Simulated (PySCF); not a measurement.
**Changing the system itself: BI**

One physical setting of the base script is moved in each run, with the edits that it forces.

Method: method and basis as typed in the scripts; program: PySCF 2.14.0.

6 further runs of the same task are left out: 1 for a known fault of the program, 5 that didn't finish.

## Step 1: Where the work starts

BI: 2 atoms, charge 0, spin multiplicity 1.

Bond lengths: B1–I2 2.231 Å.

## Step 2: The run that the others are compared with

input.py

```python
from pyscf import gto, scf, mp

mol = gto.M(
    atom='B 0 0 0; I 0 0 2.231',
    basis='sbkjc',
    ecp={'B': 'sbkjc', 'I': 'sbkjc'},
    charge=0,
    spin=0,
    symmetry=True,
    verbose=4,
)
mf = scf.RHF(mol)
mf.kernel()
mp.MP2(mf).kernel()
mf.dip_moment()
print('orbital energies (hartree):', mf.mo_energy[..., max(0, mol.nelec[1]-3):mol.nelec[0]+3].round(4))
```

The run is started by

```console
python input.py
```

Its log is not repeated here.

It gives: E(SCF) = -13.812302 Eh, 8 cycles, E(MP2) − E(SCF) = -0.06038 Eh, μ = 0.40 D (of the SCF density).

The bond length is a typed value, not an optimised one.

## Step 3: Charge +2 (UHF)

Edit 1 changes charge: 0 → 2; SCF type: RHF → UHF.

input.py

```python
from pyscf import gto, scf, mp

mol = gto.M(
    atom='B 0 0 0; I 0 0 2.231',
    basis='sbkjc',
    ecp={'B': 'sbkjc', 'I': 'sbkjc'},
    charge=2,
    spin=0,
    symmetry=True,
    verbose=4,
)
mf = scf.UHF(mol)
mf.kernel()
mp.MP2(mf).kernel()
mf.dip_moment()
print('orbital energies (hartree):', [e[max(0, n-3):n+3].round(4) for e, n in zip(mf.mo_energy, mol.nelec)])
```

The run is started by

```console
python input.py
```

The program printed, cut to the lines that bear on the results:

```text
[lines on the frontier levels of each cycle are left out]
PySCF version 2.14.0

[INPUT] verbose = 4
[INPUT] num. atoms = 2
[INPUT] num. electrons = 8
[INPUT] charge = 2
[INPUT] spin (= nelec alpha-beta = 2S) = 0
[INPUT] symmetry True subgroup None
[INPUT] Mole.unit = angstrom
[INPUT] Symbol           X                Y                Z      unit          X                Y                Z       unit  Magmom
[INPUT]  1 B      0.000000000000   0.000000000000   0.000000000000 AA    0.000000000000   0.000000000000   0.000000000000 Bohr   0.0
[INPUT]  2 I      0.000000000000   0.000000000000   2.231000000000 AA    0.000000000000   0.000000000000   4.215978983905 Bohr   0.0

nuclear repulsion = 4.98104949767817
point group symmetry = Coov
symmetry origin: [0.         0.         3.85253252]
symmetry axis x: [1. 0. 0.]
symmetry axis y: [0. 1. 0.]
symmetry axis z: [0. 0. 1.]
num. orbitals of irrep A1 = 8
num. orbitals of irrep E1x = 4
num. orbitals of irrep E1y = 4
number of shells = 8
number of NR pGTOs = 36
number of NR cGTOs = 16
basis = sbkjc
ecp = {'B': 'sbkjc', 'I': 'sbkjc'}

******** <class 'pyscf.scf.uhf_symm.SymAdaptedUHF'> ********
method = SymAdaptedUHF
initial guess = minao
damping factor = 0
level_shift factor = 0
DIIS = <class 'pyscf.scf.diis.CDIIS'>
diis_start_cycle = 1
diis_space = 8
diis_damp = 0
SCF conv_tol = 1e-09
SCF conv_tol_grad = None
SCF max_cycles = 50
direct_scf = True
direct_scf_tol = 1e-13
number electrons alpha = 4  beta = 4
Freeze 0 electrons in irreps []
    8 free electrons in irreps A1 E1x E1y
Set gradient conv threshold to 3.16228e-05
init E= -13.2211603120788
cycle= 1 E= -12.678512842097  delta_E= 0.543  |g|= 0.29  |ddm|=  1.8
cycle= 2 E= -12.779281889016  delta_E= -0.101  |g|= 0.153  |ddm|= 0.815
cycle= 3 E= -12.8032838162067  delta_E= -0.024  |g|= 0.0362  |ddm|= 0.303
cycle= 4 E= -12.8049161061587  delta_E= -0.00163  |g|= 0.00481  |ddm|= 0.0706
cycle= 5 E= -12.8049572006684  delta_E= -4.11e-05  |g|= 0.000586  |ddm|= 0.0151
cycle= 6 E= -12.8049578608806  delta_E= -6.6e-07  |g|= 0.000137  |ddm|= 0.00178
cycle= 7 E= -12.8049579017725  delta_E= -4.09e-08  |g|= 4.63e-05  |ddm|= 0.000385
cycle= 8 E= -12.8049579136712  delta_E= -1.19e-08  |g|= 9.28e-06  |ddm|= 0.000306
cycle= 9 E= -12.8049579139496  delta_E= -2.78e-10  |g|= 1.2e-06  |ddm|= 4.25e-05
Extra cycle  E= -12.804957913953  delta_E= -3.41e-12  |g|= 6.07e-07  |ddm|= 3e-06
converged SCF energy = -12.804957913953  <S^2> = -4.4408921e-15  2S+1 = 1

******** <class 'pyscf.mp.ump2.UMP2'> ********
nocc = (np.int64(4), np.int64(4)), nmo = (16, 16)
E(UMP2) = -12.8722694688112  E_corr = -0.0673115548582429
E(SCS-UMP2) = -12.874097098706  E_corr = -0.0691391847530642
E_corr(same-spin) = -0.0134246320117238
E_corr(oppo-spin) = -0.0538869228465191

WARN: System has nonzero charge 2; the dipole moment is origin-dependent.
Location of origin: [0. 0. 0.]

Dipole moment(X, Y, Z, Debye):  0.00000,  0.00000,  9.44173
orbital energies (hartree): [array([-1.1105, -0.8945, -0.8945, -0.6464, -0.5122, -0.5122]), array([-1.1105, -0.8945, -0.8945, -0.6464, -0.5122, -0.5122])]
```

It took 0.99 s on 1 thread, shared host.

This run: E(SCF) = -12.804958 Eh (+27.4112 eV from the base), 9 cycles, E(MP2) − E(SCF) = -0.06731 Eh.

The dipole of an ion depends on the origin.

## Step 4: Electric field 0.001 a.u.

Edit 2 changes electric field: none → 0.001 a.u.; point-group symmetry: on → off.

Edit input.py of step 2 so:

```diff
@@ -8,3 +8,2 @@
     spin=0,
-    symmetry=True,
     verbose=4,
@@ -12,2 +11,7 @@
 mf = scf.RHF(mol)
+field = 0.001  # electric field along z, atomic units
+h = mf.get_hcore() + field*mol.intor('int1e_r')[2]
+mf.get_hcore = lambda *args: h
+e_nuc = mol.energy_nuc() - field*mol.atom_charges() @ mol.atom_coords()[:, 2]
+mf.energy_nuc = lambda *args: e_nuc
 mf.kernel()
```

The run is started by

```console
python input.py
```

The program printed, cut to the lines that bear on the results:

```text
[lines on the frontier levels of each cycle are left out]
[... 4 set-up lines left out, the same as in an earlier log ...]
[INPUT] num. electrons = 10
[INPUT] charge = 0
[... 1 set-up line left out, the same as in an earlier log ...]
[INPUT] symmetry False subgroup None
[... 12 set-up lines left out, the same as in an earlier log ...]
******** <class 'pyscf.scf.hf.RHF'> ********
method = RHF
[... 13 set-up lines left out, the same as in an earlier log ...]
Initial guess from minao.
init E= -13.2211603120788
cycle= 1 E= -13.7650110194715  delta_E= -0.544  |g|= 0.241  |ddm|= 2.55
cycle= 2 E= -13.8042023033515  delta_E= -0.0392  |g|= 0.122  |ddm|= 0.881
cycle= 3 E= -13.8117000656331  delta_E= -0.0075  |g|= 0.0188  |ddm|= 0.217
cycle= 4 E= -13.8121374774059  delta_E= -0.000437  |g|= 0.00445  |ddm|= 0.0869
cycle= 5 E= -13.8121740088445  delta_E= -3.65e-05  |g|= 0.00194  |ddm|= 0.0209
cycle= 6 E= -13.8121817060942  delta_E= -7.7e-06  |g|= 0.000217  |ddm|= 0.0137
cycle= 7 E= -13.8121817601874  delta_E= -5.41e-08  |g|= 1.41e-05  |ddm|= 0.00082
cycle= 8 E= -13.812181760348  delta_E= -1.61e-10  |g|= 1.43e-06  |ddm|= 4.62e-05
Extra cycle  E= -13.8121817603501  delta_E= -2.07e-12  |g|= 5.1e-07  |ddm|= 4.07e-06
converged SCF energy = -13.8121817603501

******** <class 'pyscf.mp.mp2.RMP2'> ********
nocc = 5, nmo = 16
E(RMP2) = -13.8728234633957  E_corr = -0.0606417030455914
E(SCS-RMP2) = -13.8758535980398  E_corr = -0.0636718376897264
E_corr(same-spin) = -0.0104979299595961
E_corr(oppo-spin) = -0.0501437730859953
Dipole moment(X, Y, Z, Debye): -0.00000,  0.00000, -0.21437
orbital energies (hartree): [-0.3956 -0.3956 -0.3629  0.0266  0.0266  0.1108]
```

Wall time 1 s (1 thread, shared host).

Result: E(SCF) = -13.812182 Eh (+0.0033 eV from the base), 8 cycles, E(MP2) − E(SCF) = -0.06064 Eh, μ = 0.21 D (of the SCF density).

## Step 5: Bond 2.075 Å

Edit 3 changes bond length: 2.231 Å → 2.075 Å.

Edit input.py of step 2 so:

```diff
@@ -3,3 +3,3 @@
 mol = gto.M(
-    atom='B 0 0 0; I 0 0 2.231',
+    atom='B 0 0 0; I 0 0 2.075',
     basis='sbkjc',
```

The run is started by

```console
python input.py
```

The program printed, cut to the lines that bear on the results:

```text
[lines on the frontier levels of each cycle are left out]
[... 11 set-up lines left out, the same as in an earlier log ...]
[INPUT]  2 I      0.000000000000   0.000000000000   2.075000000000 AA    0.000000000000   0.000000000000   3.921181708473 Bohr   0.0
[... 1 set-up line left out, the same as in an earlier log ...]
nuclear repulsion = 5.35552839967229
[... 1 set-up line left out, the same as in an earlier log ...]
symmetry origin: [0.        0.        3.5831488]
[... 12 set-up lines left out, the same as in an earlier log ...]
******** <class 'pyscf.scf.hf_symm.SymAdaptedRHF'> ********
method = SymAdaptedRHF
[... 13 set-up lines left out, the same as in an earlier log ...]
    10 free electrons in irreps A1 E1x E1y
[... 2 set-up lines left out, the same as in an earlier log ...]
init E= -13.2918944879805
cycle= 1 E= -13.7680305352212  delta_E= -0.476  |g|= 0.233  |ddm|= 2.79
cycle= 2 E= -13.8012172398279  delta_E= -0.0332  |g|= 0.106  |ddm|= 0.882
cycle= 3 E= -13.8066075996522  delta_E= -0.00539  |g|= 0.0174  |ddm|= 0.206
cycle= 4 E= -13.8069392746699  delta_E= -0.000332  |g|= 0.00426  |ddm|= 0.0839
cycle= 5 E= -13.8069692744928  delta_E= -3e-05  |g|= 0.00155  |ddm|= 0.0268
cycle= 6 E= -13.806973427319  delta_E= -4.15e-06  |g|= 0.000217  |ddm|= 0.0133
cycle= 7 E= -13.8069734732298  delta_E= -4.59e-08  |g|= 1.77e-05  |ddm|= 0.000857
cycle= 8 E= -13.8069734734992  delta_E= -2.69e-10  |g|= 1.37e-06  |ddm|= 6.32e-05
Extra cycle  E= -13.806973473501  delta_E= -1.81e-12  |g|= 4.89e-07  |ddm|= 3.77e-06
converged SCF energy = -13.806973473501

******** <class 'pyscf.mp.mp2.RMP2'> ********
nocc = 5, nmo = 16
E(RMP2) = -13.8668985548861  E_corr = -0.0599250813850807
E(SCS-RMP2) = -13.8693979630876  E_corr = -0.0624244895865862
E_corr(same-spin) = -0.01094493239482
E_corr(oppo-spin) = -0.0489801489902607
Dipole moment(X, Y, Z, Debye):  0.00000,  0.00000,  0.78329
orbital energies (hartree): [-0.4152 -0.4152 -0.3554  0.0395  0.0395  0.1354]
```

It took 1 s on 1 thread, shared host.

Outcome: E(SCF) = -13.806973 Eh (+0.1450 eV from the base), 8 cycles, E(MP2) − E(SCF) = -0.05993 Eh, μ = 0.78 D (reversed against the base) (of the SCF density).

## Step 6: Bond 2.789 Å

Edit 4 changes bond length: 2.231 Å → 2.789 Å.

Edit input.py of step 2 so:

```diff
@@ -3,3 +3,3 @@
 mol = gto.M(
-    atom='B 0 0 0; I 0 0 2.231',
+    atom='B 0 0 0; I 0 0 2.789',
     basis='sbkjc',
```

The run is started by

```console
python input.py
```

The program printed, cut to the lines that bear on the results:

```text
[lines on the frontier levels of each cycle are left out]
[... 11 set-up lines left out, the same as in an earlier log ...]
[INPUT]  2 I      0.000000000000   0.000000000000   2.789000000000 AA    0.000000000000   0.000000000000   5.270446161412 Bohr   0.0
[... 1 set-up line left out, the same as in an earlier log ...]
nuclear repulsion = 3.98448240563643
[... 1 set-up line left out, the same as in an earlier log ...]
symmetry origin: [0.         0.         4.81609735]
[... 30 set-up lines left out, the same as in an earlier log ...]
init E= -13.0949468653635
cycle= 1 E= -13.7090068904077  delta_E= -0.614  |g|= 0.246  |ddm|= 2.18
cycle= 2 E= -13.7657288253598  delta_E= -0.0567  |g|= 0.159  |ddm|= 0.961
cycle= 3 E= -13.7800832463362  delta_E= -0.0144  |g|= 0.0234  |ddm|= 0.271
cycle= 4 E= -13.781038872535  delta_E= -0.000956  |g|= 0.00829  |ddm|= 0.102
cycle= 5 E= -13.7811854349784  delta_E= -0.000147  |g|= 0.00367  |ddm|= 0.0294
cycle= 6 E= -13.7812297012903  delta_E= -4.43e-05  |g|= 0.00051  |ddm|= 0.0237
cycle= 7 E= -13.7812303934548  delta_E= -6.92e-07  |g|= 5.08e-05  |ddm|= 0.00292
cycle= 8 E= -13.7812303972911  delta_E= -3.84e-09  |g|= 1.92e-06  |ddm|= 0.000215
cycle= 9 E= -13.7812303972959  delta_E= -4.77e-12  |g|= 3.49e-07  |ddm|= 1.02e-05
Extra cycle  E= -13.7812303972961  delta_E= -2.06e-13  |g|= 1.72e-07  |ddm|= 1.05e-06
converged SCF energy = -13.7812303972961

******** <class 'pyscf.mp.mp2.RMP2'> ********
nocc = 5, nmo = 16
E(RMP2) = -13.8428361807732  E_corr = -0.0616057834770961
E(SCS-RMP2) = -13.8477618593435  E_corr = -0.0665314620473535
E_corr(same-spin) = -0.00853324399057131
E_corr(oppo-spin) = -0.0530725394865248
Dipole moment(X, Y, Z, Debye):  0.00000,  0.00000, -4.28209
orbital energies (hartree): [-0.3574 -0.3541 -0.3541 -0.0185 -0.0185  0.0124]
```

Wall time 1.1 s (1 thread, shared host).

Result: E(SCF) = -13.781230 Eh (+0.8455 eV from the base), 9 cycles, E(MP2) − E(SCF) = -0.06161 Eh, μ = 4.28 D (of the SCF density).

On a stretched bond a closed-shell solution can lie well above a spin-broken one, which wasn't sought.

## Step 7: Lengths in bohr

Edit 5 changes length unit: angstrom → bohr; bond length: 2.231 Å → 2.231 bohr.

Edit input.py of step 2 so:

```diff
@@ -8,2 +8,3 @@
     spin=0,
+    unit='bohr',
     symmetry=True,
```

The run is started by

```console
python input.py
```

The program printed, cut to the lines that bear on the results:

```text
[lines on the frontier levels of each cycle are left out]
[... 8 set-up lines left out, the same as in an earlier log ...]
[INPUT] Mole.unit = bohr
[... 2 set-up lines left out, the same as in an earlier log ...]
[INPUT]  2 I      0.000000000000   0.000000000000   1.180594357563 AA    0.000000000000   0.000000000000   2.231000000000 Bohr   0.0
[... 1 set-up line left out, the same as in an earlier log ...]
nuclear repulsion = 9.41281936351412
[... 1 set-up line left out, the same as in an earlier log ...]
symmetry origin: [0.         0.         2.03867241]
[... 30 set-up lines left out, the same as in an earlier log ...]
init E= -12.0028532495155
cycle= 1 E= -12.4398048449476  delta_E= -0.437  |g|= 0.26  |ddm|= 14.8
cycle= 2 E= -12.4801846639125  delta_E= -0.0404  |g|= 0.0488  |ddm|= 3.56
cycle= 3 E= -12.4820144254984  delta_E= -0.00183  |g|= 0.0141  |ddm|= 1.51
cycle= 4 E= -12.4821681664665  delta_E= -0.000154  |g|= 0.00504  |ddm|=  0.2
cycle= 5 E= -12.482192930871  delta_E= -2.48e-05  |g|= 0.00103  |ddm|= 0.108
cycle= 6 E= -12.4821942794739  delta_E= -1.35e-06  |g|= 9.27e-05  |ddm|= 0.019
cycle= 7 E= -12.4821942878448  delta_E= -8.37e-09  |g|= 2.02e-05  |ddm|= 0.00386
cycle= 8 E= -12.4821942881942  delta_E= -3.49e-10  |g|= 2.04e-06  |ddm|= 0.00154
Extra cycle  E= -12.482194288199  delta_E= -4.86e-12  |g|= 7.65e-07  |ddm|= 0.00016
converged SCF energy = -12.482194288199

******** <class 'pyscf.mp.mp2.RMP2'> ********
nocc = 5, nmo = 16
E(RMP2) = -12.5438975106834  E_corr = -0.06170322248436
E(SCS-RMP2) = -12.5443385060235  E_corr = -0.0621442178244154
E_corr(same-spin) = -0.0137303644117115
E_corr(oppo-spin) = -0.0479728580726486
Dipole moment(X, Y, Z, Debye):  0.00000,  0.00000,  5.86853
orbital energies (hartree): [-0.5681 -0.5681 -0.2452  0.0959  0.0959  0.1687]
```

It took 1 s on 1 thread, shared host.

The length unit (bohr) was meant as a poor choice, so the numbers below may not describe BI as the base run means it. Result: E(SCF) = -12.482194 Eh, 8 cycles, E(MP2) − E(SCF) = -0.06170 Eh, μ = 5.87 D (reversed against the base) (of the SCF density).

## Step 8: Comparison

| run | E(SCF) (hartree) | from base (eV) | cycles | gap (eV) | SCF dipole (D) | after the SCF |
| --- | --- | --- | --- | --- | --- | --- |
| base | -13.812302 | 0 | 8 | 10.62 | 0.40 | MP2 correlation -1.643 eV |
| charge +2 (UHF) | -12.804958 | +27.4112 | 9 | 6.75 | n/a | MP2 correlation -1.832 eV |
| electric field 0.001 a.u. | -13.812182 | +0.0033 | 8 | 10.60 | 0.21 | MP2 correlation -1.650 eV |
| bond 2.075 Å | -13.806973 | +0.1450 | 8 | 10.75 | 0.78 | MP2 correlation -1.631 eV |
| bond 2.789 Å | -13.781230 | +0.8455 | 9 | 9.13 | 4.28 | MP2 correlation -1.676 eV |
| lengths in bohr (poor choice) | -12.482194 | not comparable | 8 | 9.28 | 5.87 | MP2 correlation -1.679 eV |

**Reading.** Rows marked «poor choice» come from settings spoiled on purpose.
